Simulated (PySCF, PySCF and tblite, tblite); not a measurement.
# C₆H₁₀FN: a scan of pyramidal angle, part 3 of 4

PySCF and tblite. Atoms count from 0. The steps go on from the part before.

## Step 14: Couplings, coordinate held at -44.2: B3LYP/pcJ-1+6-31G*

The job: settings as JSON, then the geometry in Å.

```
{"job": {"kind": "j", "xc": "B3LYP", "basis": {"default": "6-31G*", "H": "pcJ-1", "F": "pcJ-1", "N": "pcJ-1"}, "nuclei": ["H", "F", "N"], "every": 2, "pop": false}, "charge": 0, "multiplicity": 1}
F     -0.645227     1.430534     1.704961
C     -0.249068     0.791396     0.549444
C      0.938074     1.441716    -0.164598
C      1.651834     0.079354    -0.180048
C      0.541011    -0.521684     0.702479
C     -0.340907    -1.560014     0.025937
N     -1.028039    -0.793030    -1.036467
C     -1.457703     0.412792    -0.301697
H      1.425768     2.181758     0.465667
H      0.710883     1.876519    -1.134414
H      2.644587     0.072683     0.261849
H      1.685316    -0.373626    -1.166722
H      0.840513    -0.790708     1.711789
H     -1.042553    -1.979929     0.759140
H      0.231645    -2.373094    -0.424314
H     -1.900037    -1.304971    -1.159602
H     -1.739511     1.197035    -1.006759
H     -2.300016     0.224636     0.377055
```

Standard output:

```text
coarse grid: 14864 points
cycle   1  E = -389.1816436427  dE =  1.101e+00  |g| = 6.126e-01  |ddm| = 3.611e+00
cycle   2  E = -389.1413254044  dE =  4.032e-02  |g| = 8.093e-01  |ddm| = 1.090e+00
cycle   3  E = -389.2572461866  dE = -1.159e-01  |g| = 6.680e-02  |ddm| = 5.975e-01
cycle   4  E = -389.2577928811  dE = -5.467e-04  |g| = 3.800e-02  |ddm| = 7.193e-02
cycle   5  E = -389.2580978891  dE = -3.050e-04  |g| = 6.509e-03  |ddm| = 3.608e-02
cycle   6  E = -389.2581058836  dE = -7.994e-06  |g| = 2.189e-03  |ddm| = 7.696e-03
final grid: 143568 points
cycle   7  E = -389.2289936985  dE = -8.531e-05  |g| = 1.056e-02  |ddm| = 3.369e-02
cycle   8  E = -389.2289635135  dE =  3.019e-05  |g| = 1.646e-02  |ddm| = 2.215e-02
cycle   9  E = -389.2290177611  dE = -5.425e-05  |g| = 1.176e-03  |ddm| = 1.352e-02
cycle  10  E = -389.2290179875  dE = -2.264e-07  |g| = 3.944e-04  |ddm| = 1.102e-03
cycle  11  E = -389.2290180154  dE = -2.790e-08  |g| = 6.368e-05  |ddm| = 3.504e-04
cycle  12  E = -389.2290180162  dE = -7.896e-10  |g| = 1.761e-05  |ddm| = 8.186e-05
converged SCF energy = -389.2290180162

Indirect spin-spin couplings (Hz)
  i      j    bonds     total        FC       PSO       DSO        SD
  0 F    6 N    3      3.560     2.502     0.981     0.123    -0.046
  0 F    8 H    3     22.403    21.348     1.215     0.509    -0.669
  0 F    9 H    3      8.995     8.623     1.614    -1.250     0.008
  0 F   10 H    4      1.464     2.315     0.388    -0.956    -0.284
  0 F   11 H    4      3.329     4.580     0.398    -1.697     0.047
  0 F   12 H    3     15.596    14.221     1.104     0.343    -0.073
  0 F   14 H    4      0.715     1.183     1.027    -1.521     0.027
  0 F   15 H    4     -0.349     0.104     0.974    -1.391    -0.036
  0 F   16 H    3     -0.759    -1.012     0.996    -0.675    -0.067
  0 F   17 H    3     19.875    19.559     0.357     0.734    -0.774
  6 N   10 H    4     -0.381    -0.425    -0.095     0.130     0.010
  6 N   11 H    4     -0.329    -0.322     0.124    -0.151     0.020
  6 N   12 H    3     -4.171    -4.234    -0.120     0.181     0.001
  6 N   13 H    2      0.215     0.181    -0.084     0.075     0.044
  6 N   14 H    2     -6.024    -5.979    -0.076     0.023     0.007
  6 N   15 H    1    -55.985   -52.693    -2.844    -0.366    -0.082
  6 N   16 H    2     -6.948    -6.916    -0.064     0.019     0.014
  6 N   17 H    2     -0.415    -0.444    -0.089     0.069     0.049
  8 H    9 H    2    -13.851   -13.448     1.724    -2.127         -
  8 H   10 H    3     13.526    13.383    -0.113     0.257         -
  8 H   11 H    3      7.721     8.470     1.507    -2.256         -
  8 H   12 H    4      1.003     1.225     0.370    -0.592         -
  8 H   13 H    5     -0.351     0.095     1.109    -1.554         -
  8 H   14 H    5     -0.400     0.051     1.074    -1.525         -
  8 H   15 H    5     -0.516    -0.131     1.534    -1.919         -
  8 H   16 H    4     -0.303     0.006     0.609    -0.918         -
  8 H   17 H    4      1.756     2.247     1.178    -1.669         -
  9 H   10 H    3      4.184     4.825     1.298    -1.939         -
  9 H   11 H    3     10.774    10.613    -0.225     0.386         -
  9 H   12 H    4     -2.160    -1.412     1.497    -2.245         -
  9 H   13 H    5     -0.469    -0.032     1.141    -1.579         -
  9 H   14 H    5     -0.213     0.078     0.729    -1.020         -
  9 H   17 H    4      0.229     0.667     0.947    -1.385         -
 10 H   11 H    2    -12.722   -12.298     1.807    -2.231         -
 10 H   12 H    3     11.122    10.961    -0.149     0.310         -
 10 H   13 H    4     -0.455     0.007     1.061    -1.523         -
 10 H   14 H    4     -0.537    -0.325     0.351    -0.564         -
 10 H   15 H    5     -0.206     0.155     1.530    -1.890         -
 10 H   16 H    5     -0.467    -0.003     1.082    -1.547         -
 10 H   17 H    5     -0.750    -0.260     1.228    -1.717         -
 11 H   12 H    3      5.343     6.039     1.435    -2.131         -
 11 H   13 H    4     -0.735    -0.257     1.068    -1.547         -
 11 H   17 H    5     -0.528    -0.112     1.122    -1.538         -
 12 H   13 H    3      5.714     5.594    -0.301     0.421         -
 12 H   14 H    3      0.213     0.541     0.589    -0.918         -
 12 H   15 H    4      0.738     1.157     1.575    -1.994         -
 12 H   16 H    4     -1.030    -0.380     1.457    -2.107         -
 12 H   17 H    4     -0.253     0.027     0.545    -0.824         -
 13 H   14 H    2     -9.635    -9.181     1.542    -1.997         -
 13 H   15 H    3      7.047     6.910    -0.574     0.711         -
 13 H   16 H    4     -1.228    -0.704     1.331    -1.855         -
 14 H   15 H    3      0.136     0.340     0.918    -1.123         -
 14 H   17 H    4     -1.222    -0.711     1.304    -1.815         -
 15 H   16 H    3      0.057     0.271     0.951    -1.164         -
 15 H   17 H    3      8.788     8.634    -0.664     0.818         -
 16 H   17 H    2    -10.020    -9.610     1.363    -1.772         -
```

Wall time 40 s (1 thread of Intel Xeon 6975P-C, shared host); peak memory 1 GiB.

In short: HOMO -6.80 eV, LUMO 0.89 eV; dipole 1.28 D.

## Step 15: Couplings, coordinate held at -0.4: B3LYP/pcJ-1+6-31G*

The job: settings as JSON, then the geometry in Å.

```
{"job": {"kind": "j", "xc": "B3LYP", "basis": {"default": "6-31G*", "H": "pcJ-1", "F": "pcJ-1", "N": "pcJ-1"}, "nuclei": ["H", "F", "N"], "every": 2, "pop": false}, "charge": 0, "multiplicity": 1}
F     -0.591156     1.449407     1.726439
C     -0.261495     0.792577     0.560658
C      0.917731     1.422019    -0.189952
C      1.636912     0.063672    -0.175011
C      0.525867    -0.525464     0.715994
C     -0.343556    -1.607651     0.077049
N     -1.252955    -0.864341    -0.745769
C     -1.517814     0.450016    -0.245980
H      1.411545     2.186325     0.405272
H      0.678483     1.826745    -1.170226
H      2.626101     0.072597     0.275397
H      1.692350    -0.408613    -1.152654
H      0.834831    -0.762118     1.730823
H     -0.865596    -2.182336     0.863436
H      0.244256    -2.306742    -0.523221
H     -1.668365    -1.225814    -1.577028
H     -1.698442     1.158199    -1.058618
H     -2.382278     0.483092     0.442062
```

Standard output:

```text
coarse grid: 14864 points
cycle   1  E = -389.1764188822  dE =  1.153e+00  |g| = 6.243e-01  |ddm| = 3.655e+00
cycle   2  E = -389.1290961074  dE =  4.732e-02  |g| = 8.415e-01  |ddm| = 1.105e+00
cycle   3  E = -389.2549340406  dE = -1.258e-01  |g| = 6.163e-02  |ddm| = 6.138e-01
cycle   4  E = -389.2553966476  dE = -4.626e-04  |g| = 3.913e-02  |ddm| = 7.794e-02
cycle   5  E = -389.2557253495  dE = -3.287e-04  |g| = 6.181e-03  |ddm| = 3.718e-02
cycle   6  E = -389.2557318797  dE = -6.530e-06  |g| = 2.851e-03  |ddm| = 8.121e-03
final grid: 143568 points
cycle   7  E = -389.2268035546  dE = -8.410e-05  |g| = 1.154e-02  |ddm| = 3.660e-02
cycle   8  E = -389.2267676206  dE =  3.593e-05  |g| = 1.815e-02  |ddm| = 2.333e-02
cycle   9  E = -389.2268309807  dE = -6.336e-05  |g| = 1.060e-03  |ddm| = 1.422e-02
cycle  10  E = -389.2268311695  dE = -1.888e-07  |g| = 3.972e-04  |ddm| = 1.087e-03
cycle  11  E = -389.2268311971  dE = -2.760e-08  |g| = 6.986e-05  |ddm| = 3.403e-04
cycle  12  E = -389.2268311980  dE = -8.904e-10  |g| = 2.515e-05  |ddm| = 8.371e-05
converged SCF energy = -389.2268311980

Indirect spin-spin couplings (Hz)
  i      j    bonds     total        FC       PSO       DSO        SD
  0 F    6 N    3     -1.937    -2.744     0.601     0.104     0.102
  0 F    8 H    3     22.234    21.237     1.124     0.548    -0.674
  0 F    9 H    3      9.799     9.476     1.593    -1.291     0.021
  0 F   10 H    4      0.848     1.610     0.423    -0.891    -0.293
  0 F   11 H    4      3.540     4.688     0.507    -1.696     0.041
  0 F   12 H    3     17.660    16.354     1.038     0.439    -0.171
  0 F   13 H    4     -0.260    -0.319     0.722    -0.408    -0.255
  0 F   14 H    4      0.902     1.445     0.963    -1.537     0.031
  0 F   15 H    4      3.412     3.603     1.424    -1.839     0.225
  0 F   16 H    3      1.947     1.872     1.032    -0.877    -0.080
  0 F   17 H    3     22.334    22.421    -0.075     0.819    -0.832
  6 N    8 H    4      0.261     0.204    -0.100     0.151     0.005
  6 N   10 H    4      0.173     0.120    -0.092     0.141     0.003
  6 N   11 H    4      0.150     0.124     0.102    -0.078     0.002
  6 N   12 H    3     -5.261    -5.321    -0.113     0.160     0.012
  6 N   13 H    2     -1.166    -1.181    -0.077     0.043     0.050
  6 N   14 H    2     -0.739    -0.665    -0.102     0.033    -0.004
  6 N   15 H    1   -104.363  -100.656    -2.772    -0.450    -0.485
  6 N   16 H    2     -1.362    -1.306    -0.089     0.031     0.003
  6 N   17 H    2     -0.844    -0.848    -0.082     0.036     0.050
  8 H    9 H    2    -14.278   -13.892     1.709    -2.094         -
  8 H   10 H    3     13.560    13.410    -0.119     0.268         -
  8 H   11 H    3      7.473     8.215     1.491    -2.233         -
  8 H   12 H    4      1.187     1.416     0.389    -0.618         -
  8 H   13 H    5     -0.319     0.113     1.100    -1.532         -
  8 H   14 H    5     -0.372     0.074     1.040    -1.486         -
  8 H   15 H    5     -0.295     0.082     1.348    -1.726         -
  8 H   17 H    4      1.653     2.099     1.101    -1.547         -
  9 H   10 H    3      4.646     5.295     1.317    -1.967         -
  9 H   11 H    3     11.011    10.855    -0.196     0.352         -
  9 H   12 H    4     -2.182    -1.434     1.492    -2.240         -
  9 H   13 H    5     -0.317     0.121     1.140    -1.579         -
  9 H   14 H    5     -0.283    -0.037     0.547    -0.793         -
  9 H   16 H    4      0.200    -0.375    -1.457     2.031         -
  9 H   17 H    4      0.686     1.062     0.859    -1.235         -
 10 H   11 H    2    -12.963   -12.560     1.801    -2.203         -
 10 H   12 H    3     11.077    10.900    -0.190     0.367         -
 10 H   13 H    4     -0.477    -0.065     0.955    -1.368         -
 10 H   14 H    4     -0.505    -0.293     0.350    -0.562         -
 10 H   15 H    5     -0.242     0.112     1.261    -1.615         -
 10 H   16 H    5     -0.464    -0.011     1.033    -1.486         -
 10 H   17 H    5     -0.688    -0.211     1.214    -1.690         -
 11 H   12 H    3      5.238     5.929     1.436    -2.126         -
 11 H   13 H    4     -0.460    -0.035     0.990    -1.415         -
 11 H   15 H    5      0.374     0.306     0.187    -0.119         -
 11 H   17 H    5     -0.458    -0.036     1.110    -1.532         -
 12 H   13 H    3      6.662     6.467    -0.428     0.623         -
 12 H   14 H    3      0.118     0.542     0.771    -1.195         -
 12 H   15 H    4      1.070     1.464     2.005    -2.400         -
 12 H   16 H    4     -1.083    -0.442     1.450    -2.091         -
 12 H   17 H    4     -0.499    -0.193     0.647    -0.953         -
 13 H   14 H    2     -9.404    -8.978     1.509    -1.935         -
 13 H   15 H    3     -1.640    -1.420     1.825    -2.045         -
 13 H   16 H    4     -0.587    -0.078     1.484    -1.993         -
 13 H   17 H    4      1.122     1.118    -0.183     0.187         -
 14 H   15 H    3      3.594     3.549     0.534    -0.489         -
 14 H   16 H    4     -0.977    -0.600     1.317    -1.694         -
 14 H   17 H    4     -0.470     0.029     1.463    -1.962         -
 15 H   16 H    3      3.098     3.061     0.500    -0.462         -
 15 H   17 H    3     -1.894    -1.692     1.744    -1.945         -
 16 H   17 H    2     -9.706    -9.319     1.334    -1.721         -
```

Run time: 40 s. Hardware: 1 thread of Intel Xeon 6975P-C, shared host; peak memory 0.99 GiB.

This run: HOMO -5.57 eV, LUMO 1.26 eV; dipole 2.14 D.

## Step 16: Couplings, coordinate held at 45: B3LYP/pcJ-1+6-31G*

The job: settings as JSON, then the geometry in Å.

```
{"job": {"kind": "j", "xc": "B3LYP", "basis": {"default": "6-31G*", "H": "pcJ-1", "F": "pcJ-1", "N": "pcJ-1"}, "nuclei": ["H", "F", "N"], "every": 2, "pop": false}, "charge": 0, "multiplicity": 1}
F     -0.552086     1.480319     1.715909
C     -0.274836     0.778267     0.564716
C      0.859983     1.374239    -0.277947
C      1.587436     0.017828    -0.235986
C      0.507450    -0.539660     0.713539
C     -0.428632    -1.590860     0.120345
N     -1.310125    -0.896767    -0.837584
C     -1.562589     0.386143    -0.165309
H      1.383081     2.165609     0.252988
H      0.565711     1.738461    -1.261088
H      2.586410     0.053796     0.190483
H      1.636947    -0.496404    -1.195215
H      0.853439    -0.784437     1.713888
H     -1.056794    -2.017234     0.907748
H      0.100134    -2.402228    -0.380620
H     -0.644940    -0.619262    -1.561173
H     -1.893823     1.136310    -0.883450
H     -2.351571     0.243744     0.579630
```

Standard output:

```text
coarse grid: 14864 points
cycle   1  E = -389.1826236924  dE =  1.096e+00  |g| = 6.073e-01  |ddm| = 3.605e+00
cycle   2  E = -389.1474623270  dE =  3.516e-02  |g| = 7.975e-01  |ddm| = 1.066e+00
cycle   3  E = -389.2562968866  dE = -1.088e-01  |g| = 8.105e-02  |ddm| = 5.654e-01
cycle   4  E = -389.2572115582  dE = -9.147e-04  |g| = 4.113e-02  |ddm| = 8.892e-02
cycle   5  E = -389.2575731454  dE = -3.616e-04  |g| = 6.841e-03  |ddm| = 4.106e-02
cycle   6  E = -389.2575825061  dE = -9.361e-06  |g| = 1.986e-03  |ddm| = 8.664e-03
final grid: 143568 points
cycle   7  E = -389.2294868824  dE = -9.603e-05  |g| = 9.648e-03  |ddm| = 3.411e-02
cycle   8  E = -389.2294650522  dE =  2.183e-05  |g| = 1.452e-02  |ddm| = 1.945e-02
cycle   9  E = -389.2295071027  dE = -4.205e-05  |g| = 1.169e-03  |ddm| = 1.177e-02
cycle  10  E = -389.2295073094  dE = -2.067e-07  |g| = 4.165e-04  |ddm| = 1.073e-03
cycle  11  E = -389.2295073405  dE = -3.112e-08  |g| = 6.171e-05  |ddm| = 3.452e-04
cycle  12  E = -389.2295073412  dE = -7.128e-10  |g| = 2.229e-05  |ddm| = 8.071e-05
converged SCF energy = -389.2295073412

Indirect spin-spin couplings (Hz)
  i      j    bonds     total        FC       PSO       DSO        SD
  0 F    6 N    3      3.361     2.362     1.244     0.125    -0.369
  0 F    8 H    3     21.904    20.821     1.214     0.524    -0.655
  0 F    9 H    3      9.983     9.580     1.666    -1.282     0.019
  0 F   10 H    4      0.397     1.127     0.429    -0.859    -0.299
  0 F   11 H    4      3.935     5.038     0.560    -1.697     0.034
  0 F   12 H    3     14.474    13.204     0.987     0.355    -0.072
  0 F   13 H    4     -0.236    -0.533     0.871    -0.314    -0.260
  0 F   14 H    4      0.805     1.318     1.002    -1.532     0.017
  0 F   15 H    4     -1.884    -0.602     0.129    -1.449     0.038
  0 F   16 H    3     -0.595    -0.734     0.912    -0.687    -0.086
  0 F   17 H    3     16.901    16.660     0.315     0.677    -0.751
  6 N    9 H    4     -0.594    -0.614     0.013    -0.013     0.020
  6 N   10 H    4      0.156     0.097    -0.110     0.152     0.017
  6 N   11 H    4     -0.426    -0.418     0.024    -0.057     0.025
  6 N   12 H    3     -1.148    -1.276    -0.062     0.182     0.007
  6 N   13 H    2     -3.868    -3.831    -0.054     0.015     0.002
  6 N   14 H    2     -2.690    -2.622    -0.120     0.040     0.012
  6 N   15 H    1    -53.637   -50.119    -3.007    -0.419    -0.092
  6 N   16 H    2     -2.784    -2.733    -0.108     0.039     0.019
  6 N   17 H    2     -3.294    -3.252    -0.057     0.011     0.005
  8 H    9 H    2    -14.933   -14.560     1.679    -2.052         -
  8 H   10 H    3     14.254    14.094    -0.147     0.308         -
  8 H   11 H    3      7.232     7.960     1.454    -2.182         -
  8 H   12 H    4      1.272     1.536     0.461    -0.725         -
  8 H   13 H    5     -0.317     0.139     1.126    -1.582         -
  8 H   14 H    5     -0.397     0.059     1.071    -1.528         -
  8 H   15 H    5     -0.474    -0.018     0.584    -1.040         -
  8 H   16 H    4     -0.248     0.045     0.573    -0.867         -
  8 H   17 H    4      1.775     2.264     1.168    -1.657         -
  9 H   10 H    3      5.234     5.894     1.327    -1.986         -
  9 H   11 H    3     10.772    10.632    -0.158     0.298         -
  9 H   12 H    4     -2.204    -1.451     1.492    -2.245         -
  9 H   13 H    5     -0.456    -0.011     1.132    -1.577         -
  9 H   15 H    5      0.462     0.057    -1.843     2.248         -
  9 H   17 H    4      0.350     0.798     0.949    -1.397         -
 10 H   11 H    2    -13.944   -13.575     1.756    -2.125         -
 10 H   12 H    3     11.397    11.221    -0.189     0.364         -
 10 H   13 H    4     -0.361     0.097     1.039    -1.497         -
 10 H   14 H    4     -0.509    -0.273     0.408    -0.644         -
 10 H   15 H    5     -0.536    -0.119     0.475    -0.892         -
 10 H   16 H    5     -0.460     0.005     1.080    -1.545         -
 10 H   17 H    5     -0.605    -0.121     1.205    -1.689         -
 11 H   12 H    3      4.926     5.596     1.383    -2.052         -
 11 H   13 H    4     -0.688    -0.207     1.026    -1.508         -
 11 H   15 H    5      0.368    -0.305    -2.689     3.362         -
 11 H   17 H    5     -0.510    -0.076     1.116    -1.550         -
 12 H   13 H    3      6.576     6.438    -0.326     0.464         -
 12 H   14 H    3      0.067     0.423     0.643    -0.999         -
 12 H   15 H    4     -1.172    -0.536     1.300    -1.936         -
 12 H   16 H    4     -1.134    -0.487     1.448    -2.095         -
 12 H   17 H    4     -0.376    -0.111     0.515    -0.780         -
 13 H   14 H    2    -13.670   -13.208     1.532    -1.994         -
 13 H   15 H    3     14.175    14.711     2.738    -3.275         -
 13 H   16 H    4     -0.990    -0.471     1.374    -1.894         -
 14 H   15 H    3      5.166     5.056    -0.280     0.390         -
 14 H   16 H    4      0.394     0.819     1.537    -1.962         -
 14 H   17 H    4     -1.020    -0.510     1.351    -1.861         -
 15 H   16 H    3      5.771     5.647    -0.364     0.488         -
 15 H   17 H    3     14.831    15.352     2.686    -3.206         -
 16 H   17 H    2    -13.897   -13.480     1.359    -1.777         -
```

It took 42 s on 1 thread of Intel Xeon 6975P-C, shared host; peak memory 1 GiB.

This run: HOMO -6.79 eV, LUMO 0.97 eV; dipole 2.01 D.

(Continued in part 4 of 4.)
